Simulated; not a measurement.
**CmP2 (CdI2 type): how the settings move a single-point run**

Question: which choices in the input matter for CmP2 (CdI2 type)?

Computed with an electronic-structure code (reference: DFT LDA, scalar-relativistic, plane waves, PAW, unless a step's input says otherwise).

## (1) Starting point

The structure is trigonal, space group P-3m1 (No. 164). The conventional cell has a = 4.081 Å, b = 4.081 Å, c = 7.558 Å, α = 90.00°, β = 90.00°, γ = 120.00°. Around Cm (site symmetry -3m) lie 6 P at 2.62 Å. P (site symmetry 3m) has 3 Cm at 2.62 Å as nearest neighbours.

As a file:

```cif
data_structure
_symmetry_space_group_name_H-M 'P-3m1'
_symmetry_Int_Tables_number 164
_cell_length_a 4.0806
_cell_length_b 4.0806
_cell_length_c 7.5584
_cell_angle_alpha 90.000
_cell_angle_beta 90.000
_cell_angle_gamma 120.000
_cell_volume 109.00
loop_
_atom_site_label
_atom_site_type_symbol
_atom_site_symmetry_multiplicity
_atom_site_Wyckoff_symbol
_atom_site_fract_x
_atom_site_fract_y
_atom_site_fract_z
_atom_site_occupancy
Cm1 Cm 1 a 0.00000 0.00000 0.00000 1
P1 P 2 d 0.33333 0.66667 0.15175 1
```

## (2) Baseline

File input.yaml:

```yaml
crystal:
  lattice:
    - [4.080592477, -1.0e-10, 0.0]
    - [-2.0402962384, 3.5338967476, 0.0]
    - [0.0, 0.0, 7.5584231546]
  atoms:
    - { symbol: Cm, position: [0.0, 0.0, 0.0], spin: 6.33 }
    - { symbol: P, position: [0.3333333333, 0.6666666667, 0.1517479875] }
    - { symbol: P, position: [0.6666666667, 0.3333333333, 0.8482520125] }
basis:
  ecutwfc: 420
  ecutrho_ratio: 4
kpoints:
  mp_grid: { grid: [8, 8, 4] }
  band_path:
    path:
      - [[0.0, 0.0, 0.0], [0.5, 0.0, 0.0], [0.33333333, 0.33333333, 0.0], [0.0, 0.0, 0.0], [0.0, 0.0, 0.5], [0.5, 0.0, 0.5], [0.33333333, 0.33333333, 0.5], [0.0, 0.0, 0.5]]
      - [[0.5, 0.0, 0.5], [0.5, 0.0, 0.0]]
      - [[0.33333333, 0.33333333, 0.5], [0.33333333, 0.33333333, 0.0]]
    npoints: 14
hamiltonian:
  xc: lda
scf:
  occupations: { method: gaussian, width: 0.05 }
  lower_state_search: "off"
  n_extra_bands: 17
output:
  forces: true
  stress: true
  eigenvalues: true
  populations: true
  hubbard: { sites: [{ species: Cm, l: f }] }
  dos: { projected: true, de: 0.02, nscf_kmesh: { grid: [12, 12, 6] } }
  bader: false
  write_density: true
  write_potential: true
  elf: true
  volumetric_format: npy
magnetization:
  spin_polarized: true
checkpoint:
  read: start.run
  write: ck
  compress: false
  write_wavefunctions: false
  write_every: 100000
```

Run with:

```console
$ dft run input.yaml --threads 4 --pin off --max-ram 4096MiB --backend cpu --events-out ev --progress --plain --runs-dir out
```

From the output:

```text
[...]
Basis set: ecut = 420 eV, 2137 PW (Γ)
[...]
Magnetic group: BNS 164.85 (UNI 1315), of the structure as read, at distance tolerance 4.8e-5 Å
k-points: 35 of 256
[...]
SCF iter   1: F=—  HF=-17233.073144 eV  |F-HF|=—  |Δ(HF+E_count)|=         —  Δρ=7.08e-7 (↑4.35e-7 ↓7.08e-7)  dr2=9.30e-10  dr2_m=7.31e-11  M=5.368 μB ∫|m|=6.710 μB  β_m=0.30  ethr=4.76e-7  ⟨swp⟩=4.0  Hψ=19043  notcnv=0
[...]
preconditioner: auto → none  [metal: Δε(μ)=0.010 eV  Ē_g=12.939 eV  σ=0.050 eV  W_gap=0.12  n_scr=22 (ndim 8)  ℏωp=18.1 eV  f_vac=0.288  D(μ)=5.33/eV (n_scr^D=36)]
SCF iter   2: F=—  HF=-17233.073144 eV  |F-HF|=—  |Δ(HF+E_count)|=   4.32e-7  Δρ=3.97e-7 (↑3.97e-7 ↓2.15e-7)  dr2=3.32e-10  dr2_m=3.61e-11  M=5.368 μB ∫|m|=6.710 μB  β_m=0.25  ethr=3.32e-12  ⟨swp⟩=14.7  Hψ=15426  notcnv=0
SCF iter   3: F=-17233.073144 eV  HF=-17233.073144 eV  |F-HF|=9.82e-11  |Δ(HF+E_count)|=  7.28e-11  Δρ=1.97e-7 (↑1.75e-7 ↓1.97e-7)  dr2=1.25e-10  dr2_m=1.66e-11  M=5.368 μB ∫|m|=6.710 μB  ethr=1.19e-12  ⟨swp⟩=5.5  Hψ=8104  notcnv=0
[...]
SCF converged after 3 iterations
Magnetization: 5.3676 μB (16.6838 up, 11.3162 down)
[...]
Free energy (F): -17233.073144 eV
[...]
E sigma→0 (E₀):  -17233.069814 eV
[...]
Fermi energy:    3.674236 eV
[...]
  P = ⅓ Tr σ = -0.0645 GPa (-0.645 kbar)
[...]
```

Run time: 24 s. Hardware: 4 threads of Arm Neoverse N1, shared host; peak memory 0.72 GiB.

## (3) Changing settings: ecutwfc 300 eV, basis.precision f64, eigensolver.kind davidson, lower_state_search left to its default

File input.yaml:

```yaml
crystal:
  lattice:
    - [4.080592476986, -1.077349682223e-10, 0.0]
    - [-2.0402962384, 3.533896747616, 0.0]
    - [0.0, 0.0, 7.5584231546]
  atoms:
    - { symbol: Cm, position: [0.0, 0.0, 0.0], spin: 6.0 }
    - { symbol: P, position: [0.3333333333333, 0.6666666666667, 0.1517479875] }
    - { symbol: P, position: [0.6666666666667, 0.3333333333333, 0.8482520125] }
basis:
  ecutwfc: "300 eV"
  ecutrho_ratio: 4
  precision: f64
kpoints:
  mp_grid: { grid: [8, 8, 4] }
hamiltonian:
  xc: lda
scf:
  occupations: { method: gaussian, width: 0.05 }
  eigensolver: { kind: davidson }
output:
  forces: true
  stress: true
magnetization:
  spin_polarized: true
```

Run with:

```console
$ dft run input.yaml --threads 4 --pin off --max-ram 4096MiB --backend cpu --events-out ev --progress --plain --runs-dir out
```

The program printed, shortened:

```text
Warning: basis.ecutwfc = 300 eV is below the records' recommended 420 eV, and the density's cutoff is lower with it unless basis.ecutrho_ratio is high enough to keep the records' density cutoff: compare with a run at a higher cutoff
Warning: basis.ecutrho_ratio = 4 (ecutrho = 1200 eV) is below the records' recommended 1680 eV
Warning: where an SCF of this run starts from atoms to list the orders of its open shells, Cm (site 0, from 0) starts with 6.90 μB on its 5f shell, in the place of the 6.00 μB that the deck gives it: an open f shell starts with all that it can hold by Hund's first rule. To start from [...]
Warning: RAYON_NUM_THREADS=4 ignored (pool sized by the plan → 4); use --threads N
[...]
Pseudopotentials: kind: paw
Pseudopotential: Cm, paw, valence charge 18, recommended cutoff 420 eV (normal), Cm.paw
Pseudopotential: P, paw, valence charge 5, recommended cutoff 420 eV (normal), P.paw
Functional definition: SPW92
[...]
Crystal: 3 atoms, lattice volume = 108.995 Å³
Basis set: ecut = 300 eV, 1305 PW (Γ)
Bands: 21, of which v1, the nominal top of the filled ones, is band 14 counted from 1 (13 counted from 0)
Symmetry: 12 space group operations
Space group: P-3m1 (ITA 164), of the structure as read, at distance tolerance 4.8e-5 Å
Magnetic group: BNS 164.85 (UNI 1315), of the structure as read, at distance tolerance 4.8e-5 Å
k-points: 35 of 256
[...]
Starting moments: Σ|m| = 6 μB on 1 of 3 sites
[...]
SCF iter   1: F=—  HF=-17233.903357 eV  |F-HF|=—  |Δ(HF+E_count)|=         —  Δρ=4.46e-2 (↑4.46e-2 ↓2.84e-2)  dr2=3.42e0  dr2_m=1.02e0  M=5.366 μB ∫|m|=6.370 μB  β_m=0.30  ethr=1.21e-2  ⟨swp⟩=2.2  Hψ=7228  notcnv=0
[...]
SCF iter  15: F=-17232.634386 eV  HF=-17232.634386 eV  |F-HF|=4.33e-10  |Δ(HF+E_count)|=   1.14e-9  Δρ=3.29e-7 (↑2.39e-7 ↓3.29e-7)  dr2=4.96e-10  dr2_m=2.67e-12  M=5.365 μB ∫|m|=6.713 μB  ethr=1.72e-12  ⟨swp⟩=3.9  Hψ=3508  notcnv=0  defer=1
[...]
SCF converged after 15 iterations
an eigenvalue changed by more than its tolerance at an iteration that met the thresholds in force, so the SCF went on 1 time: the last check found none over its tolerance
Magnetization: 5.3649 μB (16.6825 up, 11.3175 down)
Absolute magnetization: 6.7131 μB (∫|ρ↑−ρ↓|, with the PAW one-centre terms)
Spin contamination: 0.5893 ħ² per cell (⟨S²⟩ above its minimum at these occupations)
Per-site moments (μB) at R_I (Å): [(5.764195079933702, 1.0808731492262738), (-0.24267756604169713, 1.0808731492262742), (-0.2426775660416969, 1.0808731492262738)]
Free energy (F): -17232.634386 eV
[...]
E sigma→0 (E₀):  -17232.631028 eV
Entropy (-TS):   -0.006717 eV (-2.239 meV/atom)
Fermi energy:    3.656869 eV
[...]
--- Forces (eV/Å), atoms counted from 1 ---
  atom   1  Cm     0.00000000     0.00000000     0.00000000
  atom   2  P      0.00000000    -0.00000000    -0.00929401
  atom   3  P     -0.00000000    -0.00000000     0.00929401
[...]
--- Stress (GPa, compression-positive) ---
        0.233822       0.000000       0.000000
        0.000000       0.233822      -0.000000
        0.000000      -0.000000      -0.256019
  P = ⅓ Tr σ = 0.0705 GPa (0.705 kbar)
```

Caution: an open 5f shell can settle in several states, and this one may not be the lowest.

Wall time 5.6 s (4 threads of Arm Neoverse N1, shared host); peak memory 0.44 GiB.

Changing the cutoff, arithmetic precision, solver and search for lower states moves the energy by +146.3 meV/atom. The log warns that the cutoff is under what these potentials recommend, so the shift holds truncation error. These settings are too coarse to quote as the system's properties.

## (4) Again, with symmetry.detect false, lower_state_search left to its default

File input.yaml:

```yaml
crystal:
  lattice:
    - [4.080592476986, -1.077349682223e-10, 0.0]
    - [-2.0402962384, 3.533896747616, 0.0]
    - [0.0, 0.0, 7.5584231546]
  atoms:
    - { symbol: Cm, position: [0.0, 0.0, 0.0], spin: 6.0 }
    - { symbol: P, position: [0.3333333333333, 0.6666666666667, 0.1517479875] }
    - { symbol: P, position: [0.6666666666667, 0.3333333333333, 0.8482520125] }
  symmetry: { detect: false }
basis:
  ecutwfc: 420
  ecutrho_ratio: 4
kpoints:
  mp_grid: { grid: [8, 8, 4] }
hamiltonian:
  xc: lda
scf:
  occupations: { method: gaussian, width: 0.05 }
output:
  forces: true
  stress: true
  write_density: true
  write_potential: true
  elf: true
  volumetric_format: npy
magnetization:
  spin_polarized: true
```

Run with:

```console
$ dft run input.yaml --threads 4 --pin off --max-ram 4096MiB --backend cpu --events-out ev --progress --plain --runs-dir out
```

The program printed, shortened:

```text
Warning: where an SCF of this run starts from atoms to list the orders of its open shells, Cm (site 0, from 0) starts with 6.90 μB on its 5f shell, in the place of the 6.00 μB that the deck gives it: an open f shell starts with all that it can hold by Hund's first rule. To start from [...]
Warning: RAYON_NUM_THREADS=4 ignored (pool sized by the plan → 4); use --threads N
[...]
Pseudopotentials: kind: paw
Pseudopotential: Cm, paw, valence charge 18, recommended cutoff 420 eV (normal), Cm.paw
Pseudopotential: P, paw, valence charge 5, recommended cutoff 420 eV (normal), P.paw
Functional definition: SPW92
[...]
Crystal: 3 atoms, lattice volume = 108.995 Å³
Basis set: ecut = 420 eV, 2137 PW (Γ)
Bands: 21, of which v1, the nominal top of the filled ones, is band 14 counted from 1 (13 counted from 0)
Symmetry: 1 space group operations
k-points: 132 of 256 (time reversal used)
[...]
Starting moments: Σ|m| = 6 μB on 1 of 3 sites
[...]
Magnetization: 5.3676 μB (16.6838 up, 11.3162 down)
Absolute magnetization: 6.7105 μB (∫|ρ↑−ρ↓|, with the PAW one-centre terms)
Spin contamination: 0.5867 ħ² per cell (⟨S²⟩ above its minimum at these occupations)
Per-site moments (μB) at R_I (Å): [(5.757360081395131, 1.0808731492261823), (-0.2415611029066454, 1.0808731492261825), (-0.24156089724594343, 1.0808731492261823)]
Free energy (F): -17233.073144 eV
[...]
E sigma→0 (E₀):  -17233.069814 eV
Entropy (-TS):   -0.006660 eV (-2.220 meV/atom)
Fermi energy:    3.674203 eV
[...]
--- Forces (eV/Å), atoms counted from 1 ---
  atom   1  Cm     0.00000077    -0.00000157    -0.00000419
  atom   2  P     -0.00000015     0.00000088    -0.02043201
  atom   3  P     -0.00000045     0.00000035     0.02043406
[...]
--- Stress (GPa, compression-positive) ---
        0.048516       0.000000       0.000001
        0.000000       0.048520       0.000001
        0.000001       0.000001      -0.289885
  P = ⅓ Tr σ = -0.0643 GPa (-0.643 kbar)
--- Band table (eV; the first three rows and the last of 264) ---
  k-point 0 ↑: bands = ["-46.7019", "-16.8225", "-16.7143", "-16.7143", "-6.6136", "-4.0549", "1.2215", "1.2215", "1.3577", "1.6057", "1.6612", "1.6612", "2.1549", "2.1843", "2.1843", "2.2627", "5.4390", "6.0235", "6.0235", "6.6129", "6.6129"]
[...]
```

Caution: an open 5f shell can settle in several states, and this one may not be the lowest.

It took 52 s on 4 threads of Arm Neoverse N1, shared host; peak memory 0.76 GiB.

Changing the use of symmetry and search for lower states leaves the energy as it was (0.0 meV/atom).

## (5) All runs together

| run | ending | energy change | pressure (GPa) | gap (eV) | abs. moment (μB) | force (eV/Å) | cycles | time |
| --- | --- | --- | --- | --- | --- | --- | --- | --- |
| reference | converged | 0 | -0.1 | 0.00 | 6.71 | 0.02 | - | 24 s (other work) |
| 1: ecutwfc 300 eV, basis.precision f64, eigensolver.kind davidson, lower_state_search left to its default | converged | +146.3 meV/atom | 0.1 | 0.00 | 6.71 | 0.01 | 15 | 5.6 s |
| 2: symmetry.detect false, lower_state_search left to its default | converged | 0.0 meV/atom | -0.1 | 0.00 | 6.71 | 0.02 | 14 | 52 s |

Times don't compare one to one where runs were asked for different outputs or read a saved state (see the inputs); cycles count all SCF loops of a run, searches for a lower state included, where those made up much of it.

Residual by cycle in the longest SCF loop of each run; runs are numbered as in the table. The quantity is the density residual dr2, in eV.

| cycle | reference | run 1 | run 2 |
| --- | --- | --- | --- |
| 1 | 9.3e-10 | 3.42 | 3.45 |
| 2 | 3.3e-10 | 2.26 | 2.21 |
| 4 | - | 0.019 | 0.0162 |
| 5 | - | 0.00532 | 0.00255 |
| 6 | - | 0.00259 | 5.6e-4 |
| 7 | - | 8.4e-5 | 6.8e-5 |
| 9 | - | 5.3e-6 | 3.7e-6 |
| 10 | - | 3.6e-6 | 1.2e-7 |
| 11 | - | 4.3e-8 | 1.3e-7 |
| 12 | - | 1.9e-7 | 1.7e-9 |
| 14 | - | 1.2e-8 | 3.9e-8 |
| 15 | - | 5.0e-10 | - |

Among the runs that keep the physical model, «ecutwfc 300 eV, basis.precision f64, eigensolver.kind davidson, lower_state_search left to its default» moves the energy most (+146.3 meV/atom) and «symmetry.detect false, lower_state_search left to its default» least (0.0 meV/atom).
